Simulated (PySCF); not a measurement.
**InCl (SMILES [Cl][In]): MP2/STO-3G**

Aim: the vertical ionisation energy of InCl at MP2/STO-3G, from 2 runs. Input form: a Python script.

Program for the calculation: PySCF 2.14.0.

8 further runs of the same task are left out: 8 set aside as unsound or not needed.

## 1. The system as given

InCl has 2 atoms, charge 0, and is taken as a singlet. SMILES: `[Cl][In]`. Geometry: a GFN2-xTB relaxation, a rough one for these elements and not checked as a minimum.

Bond lengths: Cl1–In2 2.386 Å.

## 2. The energy at MP2/STO-3G

Contents of run.py:

```python
from pyscf import gto, mp

mol = gto.M(
    atom=[
    ('Cl', (0.000000, 0.000000, 0.000000)),
    ('In', (0.000000, 0.000000, 2.385660)),
],
    basis='sto-3g',
    max_memory=1860,
    verbose=3,
)

calc0 = mol.RHF()
calc0.conv_tol = 1e-10
calc0.kernel()
if not calc0.converged:
    calc0 = calc0.newton().run(calc0.mo_coeff, calc0.mo_occ)

pt = mp.MP2(calc0, frozen=23).run()
e_final = pt.e_tot
print('E(%s) = %.9f' % ('MP2', e_final))
```

Run with:

```console
$ OMP_NUM_THREADS=1 python run.py
```

What it wrote:

```text
converged SCF energy = -6137.5201818051
E(RMP2) = -6137.5449751734  E_corr = -0.0247933683040098
E(SCS-RMP2) = -6137.54822832079  E_corr = -0.0280465156885417
E(MP2) = -6137.544975173
```

Run time: 0.97 s. Hardware: 1 thread of Arm Neoverse V1, shared host; peak memory 0.12 GiB.

## 3. The doublet cation at the same level

Contents of run.py:

```python
from pyscf import gto, scf, mp

molecule = gto.M(
    atom='Cl 0.000000 0.000000 0.000000; In 0.000000 0.000000 2.385660',
    basis='sto-3g',
    verbose=3,
    spin=1,
    max_memory=1860,
    charge=1,
)

myscf = scf.UHF(molecule)
myscf.conv_tol = 1e-10
myscf.kernel()
if not myscf.converged:
    myscf = myscf.newton().run(myscf.mo_coeff, myscf.mo_occ)

pt = mp.MP2(myscf, frozen=23).run()
etot = pt.e_tot
print('Final energy', etot)
```

Run with:

```console
$ OMP_NUM_THREADS=1 python run.py
```

What it wrote:

```text
converged SCF energy = -6137.33124774855  <S^2> = 0.75953402  2S+1 = 2.0095114
E(UMP2) = -6137.3481024449  E_corr = -0.0168546963532167
E(SCS-UMP2) = -6137.348969943  E_corr = -0.017722194456731
Final energy -6137.348102444898
```

Run time: 1 s. Hardware: 1 thread of Arm Neoverse V1, shared host; peak memory 0.12 GiB.

## 4. Summary of results

At MP2/STO-3G, 23 core orbitals frozen:

| quantity | value |
| --- | --- |
| singlet InCl: total energy | -6137.54498 Eh |
| singlet InCl: dipole moment (Hartree–Fock density) | 3.59 D |
| singlet InCl: HOMO energy (Hartree–Fock orbitals) | -5.39 eV |
| singlet InCl: LUMO energy (Hartree–Fock orbitals) | 5.42 eV |
| singlet InCl: HOMO–LUMO gap (Hartree–Fock orbitals) | 10.81 eV |
| singlet InCl: correlation energy (23 core orbitals frozen) | -24.8 mEh |
| doublet cation: total energy | -6137.34810 Eh |
| doublet cation: HOMO energy (Hartree–Fock orbitals) (highest over α and β) | -14.36 eV |
| doublet cation: LUMO energy (Hartree–Fock orbitals) (lowest over α and β) | -4.91 eV |
| doublet cation: correlation energy (23 core orbitals frozen) | -16.9 mEh |
| doublet cation: ⟨S²⟩ of the reference determinant | 0.760 |
| vertical ionisation energy (to the doublet cation) | 5.357 eV |

What this shows: Removing an electron at fixed nuclei costs 5.36 eV (124 kcal/mol). In a minimal basis such a difference can be off by several eV, whatever the method. Relativity is left out (singlet InCl) although the molecule holds a heavy atom. Relativity is left out (doublet cation) although the molecule holds a heavy atom.
